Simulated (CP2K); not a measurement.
# CH2BFOS (SMILES OB1SC1F), step by step, part 2 of 3

CP2K 2026.2. The steps go on from the part before.

## Step 3: A geometry optimisation at AM1 (run 2)

The input, calc.inp:

```
&GLOBAL
 PROJECT_NAME calc
 RUN_TYPE GEO_OPT
 PRINT_LEVEL LOW
&END GLOBAL
&FORCE_EVAL
 METHOD QS
 &DFT
  CHARGE 0
  MULTIPLICITY 1
  &QS
   METHOD AM1
   EPS_DEFAULT 1.0E-10
   &SE
    &COULOMB
     CUTOFF [angstrom] 50
     RC_RANGE [angstrom] 0
    &END COULOMB
    &EXCHANGE
     CUTOFF [angstrom] 50
     RC_RANGE [angstrom] 0
    &END EXCHANGE
   &END SE
  &END QS
  &POISSON
   PERIODIC NONE
   POISSON_SOLVER ANALYTIC
  &END POISSON
  &SCF
   SCF_GUESS ATOMIC
   EPS_SCF 1.0E-06
   MAX_SCF 150
   ADDED_MOS 2
   &DIAGONALIZATION
    ALGORITHM STANDARD
   &END DIAGONALIZATION
   &MIXING
    METHOD DIRECT_P_MIXING
    ALPHA 0.4
   &END MIXING
  &END SCF
  &PRINT
   &MOMENTS
    PERIODIC F
    REFERENCE COM
    MAX_MOMENT 1
   &END MOMENTS
   &MULLIKEN OFF
   &END MULLIKEN
   &HIRSHFELD OFF
   &END HIRSHFELD
  &END PRINT
 &END DFT
 &SUBSYS
  &CELL
   ABC [angstrom] 13.6 12.4 13.2
   PERIODIC NONE
  &END CELL
  &COORD
   O     -1.150400     0.212280     1.421320
   B     -0.281920    -0.232260     0.533410
   S      0.816040    -1.561390     0.228730
   C      0.494820    -0.039780    -0.790820
   F      1.549850     0.831510    -0.883920
   H     -2.079278    -0.004528     1.331996
   H      0.152760    -0.267840    -1.796250
  &END COORD
  &TOPOLOGY
   &CENTER_COORDINATES
   &END CENTER_COORDINATES
  &END TOPOLOGY
 &END SUBSYS
&END FORCE_EVAL
&MOTION
 &GEO_OPT
  OPTIMIZER LBFGS
  MAX_ITER 100
  MAX_FORCE 4.5E-04
  RMS_FORCE 3.0E-04
 &END GEO_OPT
 &PRINT
  &TRAJECTORY
   &EACH
    GEO_OPT 1
   &END EACH
  &END TRAJECTORY
  &FORCES ON
   &EACH
    GEO_OPT 1
   &END EACH
  &END FORCES
  &RESTART OFF
  &END RESTART
  &RESTART_HISTORY OFF
  &END RESTART_HISTORY
 &END PRINT
&END MOTION
```

Launch:

```
$ OMP_NUM_THREADS=1 cp2k.psmp -i calc.inp -o calc.out
```

What it wrote:

```text
CP2K| version string:                                       CP2K version 2026.2
 CP2K| Input file name                                                  calc.inp

 GLOBAL| Basis set file name                                           BASIS_SET
 GLOBAL| Potential file name                                           POTENTIAL
 GLOBAL| Coordinate file name                                      __STD_INPUT__
 GLOBAL| Method name                                                        CP2K
 GLOBAL| Project name                                                       calc
 GLOBAL| Run type                                                        GEO_OPT
 GLOBAL| FFT library                                                       FFTW3
 GLOBAL| Diagonalization library                                       ScaLAPACK
 GLOBAL| Global print level                                                  LOW
 GLOBAL| Total number of message passing processes                             1
 GLOBAL| Number of threads for this process                                    1
 GLOBAL| CPU model name                                                  UNKNOWN

 GENERATE|  Preliminary Number of Bonds generated:                             0
 GENERATE|  Achieved consistency in connectivity generation.

                                   2008 - 2015

 SEMIEMPIRICAL|                             Coulomb Integral cutoff/taper values
 SEMIEMPIRICAL| Cutoff [a.u.]                                             94.486
 SEMIEMPIRICAL| Taper  [a.u.]                                             94.486
 SEMIEMPIRICAL| Range  [a.u.]                                              0.000

 SEMIEMPIRICAL|                            Exchange Integral cutoff/taper values
 SEMIEMPIRICAL| Cutoff [a.u.]                                             94.486
 SEMIEMPIRICAL| Taper  [a.u.]                                             94.486
 SEMIEMPIRICAL| Range  [a.u.]                                              0.000

 TOTAL NUMBERS AND MAXIMUM NUMBERS

  Total number of            - Atomic kinds:                                   6
                             - Atoms:                                          7
                             - Shell sets:                                    12
                             - Shells:                                        12
                             - Primitive Cartesian functions:                 72
                             - Cartesian basis functions:                     22
                             - Spherical basis functions:                     22

  Maximum angular momentum of the orbital basis functions:                     1

 SCF PARAMETERS         Density guess:                                    ATOMIC
                        --------------------------------------------------------
                        max_scf:                                             150
                        max_scf_history:                                       0
                        max_diis:                                              4
                        --------------------------------------------------------
                        eps_scf:                                        1.00E-06
                        eps_scf_history:                                0.00E+00
                        eps_diis:                                       1.00E-01
                        eps_eigval:                                     1.00E-05
                        --------------------------------------------------------
                        level_shift [a.u.]:                             0.000000
                        added MOs                                         2    0
                        --------------------------------------------------------
                        Mixing method:                           DIRECT_P_MIXING
                        --------------------------------------------------------
                        No outer SCF

 *******************************************************************************
 ***                     STARTING GEOMETRY OPTIMIZATION                      ***
 ***                                 L-BFGS                                  ***
 *******************************************************************************

 L-BFGS| RUNNING THE L-BFGS-B CODE
 L-BFGS| Machine precision = 2.220D-16

 L-BFGS| N =           21    M =            5
 L-BFGS| This problem is unconstrained.

 L-BFGS| At X0         0 variables are exactly at the bounds

 --------------------------
 OPTIMIZATION STEP:      1
 --------------------------

 Extrapolation method: initial_guess

 Number of electrons:                                                         28
 Number of occupied orbitals:                                                 14
 Number of molecular orbitals:                                                16

 Number of orbital functions:                                                 22
 Number of independent orbital functions:                                     22

 SCF WAVEFUNCTION OPTIMIZATION

[... 37 lines left out ...]
 SE_DIPOLE| Derivative [a.u.]       0.00000000       0.00000000       0.00000000
[... 103 lines left out ...]
 SE_DIPOLE| Dipole type                                             non-periodic
[... 49 lines left out ...]
  Step     Update method      Time    Convergence         Total energy    Change
[... 57 lines left out ...]
 OPT| Convergence limit for maximum gradient                        0.0004500000
[... 71 lines left out ...]
 OPT| Convergence limit for maximum step size                       0.0030000000
[... 61 lines left out ...]
 SE_DIPOLE| Moment [a.u.]           1.22156194       0.06717213       0.36619449
[... 64 lines left out ...]
  *** SCF run converged in    13 steps ***
[... 38 lines left out ...]
 OPT| Maximum gradient is converged                                           NO
[... 69 lines left out ...]
 OPT| Maximum step size is converged                                          NO
[... 59 lines left out ...]
 SE_DIPOLE| Moment [Debye]          3.08257870       0.11358229       0.74568147
[... 71 lines left out ...]
  Total energy [eV]:                                        -1225.29109406684233
[... 34 lines left out ...]
 OPT| Convergence limit for RMS gradient                            0.0003000000
[... 72 lines left out ...]
 OPT| Convergence limit for RMS step size                           0.0015000000
[... 59 lines left out ...]
 SE_DIPOLE| Derivative [a.u.]       0.00000000       0.00000000       0.00000000
[... 90 lines left out ...]
 SE_DIPOLE| Dipole type                                             non-periodic
[... 49 lines left out ...]
  Step     Update method      Time    Convergence         Total energy    Change
[... 86 lines left out ...]
 SE_DIPOLE| Moment [a.u.]           1.09494552       0.16326153      -0.03836895
[... 70 lines left out ...]
  *** SCF run converged in    19 steps ***
[... 38 lines left out ...]
 OPT| Maximum gradient is converged                                           NO
[... 93 lines left out ...]
  Total energy [eV]:                                        -1225.47871209463983
[... 34 lines left out ...]
 OPT| Convergence limit for RMS gradient                            0.0003000000
[... 73 lines left out ...]
  Heat of formation [kcal/mol]:                               -94.77071682093262
[... 32 lines left out ...]
 OPT| RMS gradient is converged                                               NO
[... 66 lines left out ...]
 OPT| RMS step size is converged                                              NO
[... 64 lines left out ...]
 OPT| Total energy [hartree]                                      -45.0422669584
[... 62 lines left out ...]
 SE_DIPOLE| Dipole type                                             non-periodic
[... 49 lines left out ...]
  Step     Update method      Time    Convergence         Total energy    Change
[... 51 lines left out ...]
 OPT| Convergence limit for maximum gradient                        0.0004500000
[... 67 lines left out ...]
 OPT| Convergence limit for maximum step size                       0.0030000000
[... 57 lines left out ...]
 SE_DIPOLE| Moment [a.u.]           0.89698009      -0.02041081      -0.20729711
[... 61 lines left out ...]
  *** SCF run converged in    10 steps ***
[... 38 lines left out ...]
 OPT| Maximum gradient is converged                                           NO
[... 66 lines left out ...]
 OPT| Maximum step size is converged                                          NO
[... 56 lines left out ...]
 SE_DIPOLE| Moment [Debye]          2.21787805      -0.06993008      -0.53828965
[... 66 lines left out ...]
  Total energy [eV]:                                        -1225.67740385303750
[... 34 lines left out ...]
 OPT| Convergence limit for RMS gradient                            0.0003000000
[... 85 lines left out ...]
  Heat of formation [kcal/mol]:                               -95.34193519214988
[... 32 lines left out ...]
 OPT| RMS gradient is converged                                              YES
[... 66 lines left out ...]
 OPT| RMS step size is converged                                             YES
[... 62 lines left out ...]
 OPT| Total energy [hartree]                                      -45.0428310271
[... 62 lines left out ...]
 SE_DIPOLE| Dipole type                                             non-periodic
[... 60 lines left out ...]
 OPT| Convergence limit for maximum step size                       0.0030000000
[... 57 lines left out ...]
 SE_DIPOLE| Moment [a.u.]           0.86966591      -0.02994443      -0.20532441
[... 61 lines left out ...]
  *** SCF run converged in    10 steps ***
[... 6 lines left out ...]
  Total energy [eV]:                                        -1225.67791838352946

  Atomic reference energy [eV]:                              1221.54316806285033
  Heat of formation [kcal/mol]:                               -95.34961509751143

 SE_DIPOLE| Dipole type                                             non-periodic
 SE_DIPOLE| Moment [a.u.]           0.87071039      -0.03008957      -0.20485999
 SE_DIPOLE| Moment [Debye]          2.21312484      -0.07648005      -0.52070212
 SE_DIPOLE| Derivative [a.u.]       0.00000000       0.00000000       0.00000000

 ENERGY| Total FORCE_EVAL ( QS ) energy [hartree]            -45.042836661474027

 L-BFGS| At iterate   37    f= -4.50428D+01    |proj g|=  9.89060D-05

 OPT| **************************************************************************
 OPT| Step number                                                             37
 OPT| Optimization method                                                  LBFGS
 OPT| Total energy [hartree]                                      -45.0428366615
 OPT| Effective energy change [hartree]                            -0.0000012802
 OPT| Decrease in energy                                                     YES
 OPT| Used time [s]                                                        0.025
 OPT|
 OPT| Maximum step size                                             0.0026160373
 OPT| Convergence limit for maximum step size                       0.0030000000
 OPT| Maximum step size is converged                                         YES
 OPT|
 OPT| RMS step size                                                 0.0012356857
 OPT| Convergence limit for RMS step size                           0.0015000000
 OPT| RMS step size is converged                                             YES
 OPT|
 OPT| Maximum gradient                                              0.0000989060
 OPT| Convergence limit for maximum gradient                        0.0004500000
 OPT| Maximum gradient is converged                                          YES
 OPT|
 OPT| RMS gradient                                                  0.0000569812
 OPT| Convergence limit for RMS gradient                            0.0003000000
 OPT| RMS gradient is converged                                              YES
 OPT| **************************************************************************
 OPT| Estimated peak process memory after this step [MiB]                    139

 *******************************************************************************
 ***                    GEOMETRY OPTIMIZATION COMPLETED                      ***
 *******************************************************************************

 write_final_structure: Optimization converged, writing XYZ file gladly:
  calc-FINAL-1_37.xyz

 write_final_structure: Optimization converged, writing CIF file gladly:
  calc-FINAL-1_37.cif

 write_final_structure: Done!

                    Reevaluating energy at the minimum

 Extrapolation method: ASPC

 Number of electrons:                                                         28
 Number of occupied orbitals:                                                 14
 Number of molecular orbitals:                                                16

 Number of orbital functions:                                                 22
 Number of independent orbital functions:                                     22

 SCF WAVEFUNCTION OPTIMIZATION

  Step     Update method      Time    Convergence         Total energy    Change
  ------------------------------------------------------------------------------
     1 P_Mix/Diag. 0.40E+00    0.0     0.00200270       -45.0428220171 -4.50E+01
     2 P_Mix/Diag. 0.40E+00    0.0     0.00160265       -45.0428257323 -3.72E-06
     3 DIIS/Diag.  0.18E-03    0.0     0.00246941       -45.0428287460 -3.01E-06
     4 DIIS/Diag.  0.41E-04    0.0     0.00010531       -45.0428366247 -7.88E-06
     5 DIIS/Diag.  0.73E-04    0.0     0.00007155       -45.0428365572  6.75E-08
     6 DIIS/Diag.  0.52E-04    0.0     0.00018228       -45.0428366075 -5.02E-08
     7 DIIS/Diag.  0.70E-06    0.0     0.00000159       -45.0428366615 -5.40E-08
     8 DIIS/Diag.  0.32E-06    0.0     0.00000118       -45.0428366615 -1.06E-11
     9 DIIS/Diag.  0.51E-07    0.0     0.00000008       -45.0428366615 -2.74E-12

  *** SCF run converged in     9 steps ***

  Core-core repulsion energy [eV]:                           1856.95425679034338
  Core Hamiltonian energy [eV]:                             -2006.41407073279106
  Two-electron integral energy [eV]:                        -2152.43620888218538
  Electronic energy [eV]:                                   -3082.63217517388375

  Total energy [eV]:                                        -1225.67791838354037

  Atomic reference energy [eV]:                              1221.54316806285033
  Heat of formation [kcal/mol]:                               -95.34961509776112

 SE_DIPOLE| Dipole type                                             non-periodic
 SE_DIPOLE| Moment [a.u.]           0.87071021      -0.03008911      -0.20486015
 SE_DIPOLE| Moment [Debye]          2.21312440      -0.07647888      -0.52070251
 SE_DIPOLE| Derivative [a.u.]       0.00000000       0.00000000       0.00000000

 ENERGY| Total FORCE_EVAL ( QS ) energy [hartree]            -45.042836661474169

 MEMORY| Estimated peak process memory [MiB]                                 139

 -------------------------------------------------------------------------------
 -                                                                             -
 -                                T I M I N G                                  -
 -                                                                             -
 -------------------------------------------------------------------------------
 SUBROUTINE                       CALLS  ASD         SELF TIME        TOTAL TIME
                                MAXIMUM       AVERAGE  MAXIMUM  AVERAGE  MAXIMUM
 CP2K                                 1  1.0    0.004    0.004    1.530    1.530
 cp_geo_opt                           1  2.0    0.000    0.000    1.519    1.519
 geoopt_lbfgs                         1  3.0    0.003    0.003    1.519    1.519
 cp_eval_at                          46  5.0    0.009    0.009    1.497    1.497
 cp_opt_gopt_step                    37  4.0    0.007    0.007    1.493    1.493
 qs_forces                           45  6.0    0.005    0.005    1.465    1.465
 qs_energies                         46  7.0    0.002    0.002    1.394    1.394
 scf_env_do_scf                      46  8.0    0.002    0.002    1.253    1.253
 scf_env_do_scf_inner_loop          586  9.0    0.079    0.079    1.251    1.251
 qs_scf_new_mos                     586 10.0    0.009    0.009    0.847    0.847
 calculate_dm_sparse                631 11.0    0.005    0.005    0.580    0.580
 cp_dbcsr_plus_fm_fm_t              631 12.0    0.010    0.010    0.573    0.573
 dbcsr_multiply_generic             631 13.0    0.029    0.029    0.435    0.435
 rebuild_ks_matrix                  631 10.8    0.002    0.002    0.272    0.272
 build_se_fock_matrix               631 11.8    0.010    0.010    0.270    0.270
 -------------------------------------------------------------------------------

 -------------------------------------------------------------------------------
```

It took 1.9 s on 1 thread of Arm Neoverse N1, shared host; peak memory 0.14 GiB.

Steps, from the record of the run:

```
step  energy from the first frame kept (eV)  largest force (eV/Å)
   1                                 0.0000                1.4318
   3                                -0.1048                1.0011
   5                                -0.1614                0.6523
   7                                -0.2124                0.5242
   9                                -0.2622                0.4559
  11                                -0.3353                1.2221
  13                                -0.4191                1.7188
  15                                -0.5191                0.6031
  17                                -0.5668                0.7032
  19                                -0.5815                0.3283
  21                                -0.5932                0.2720
  23                                -0.6028                0.3273
  25                                -0.6098                0.3337
  27                                -0.6140                0.1126
  29                                -0.6163                0.0989
  31                                -0.6177                0.1091
  33                                -0.6180                0.0326
  35                                -0.6182                0.0452
  37                                -0.6183                0.0075
  38                                -0.6183                0.0075
```

After the run. Bond lengths: O1–B2 1.312 Å, B2–S3 1.732 Å, B2–C4 1.547 Å, S3–C4 1.912 Å, C4–F5 1.347 Å, O1–H6 0.967 Å, C4–H7 1.104 Å. Some angles: O1–B2–S3 153.5°, O1–B2–C4 135.4°, S3–B2–C4 71.1°, B2–S3–C4 49.9°, B2–C4–S3 59.0°, B2–C4–F5 122.6°, S3–C4–F5 120.1°, B2–O1–H6 107.5°, B2–C4–H7 118.4°, S3–C4–H7 112.7°.

[end of part 2 of 3]
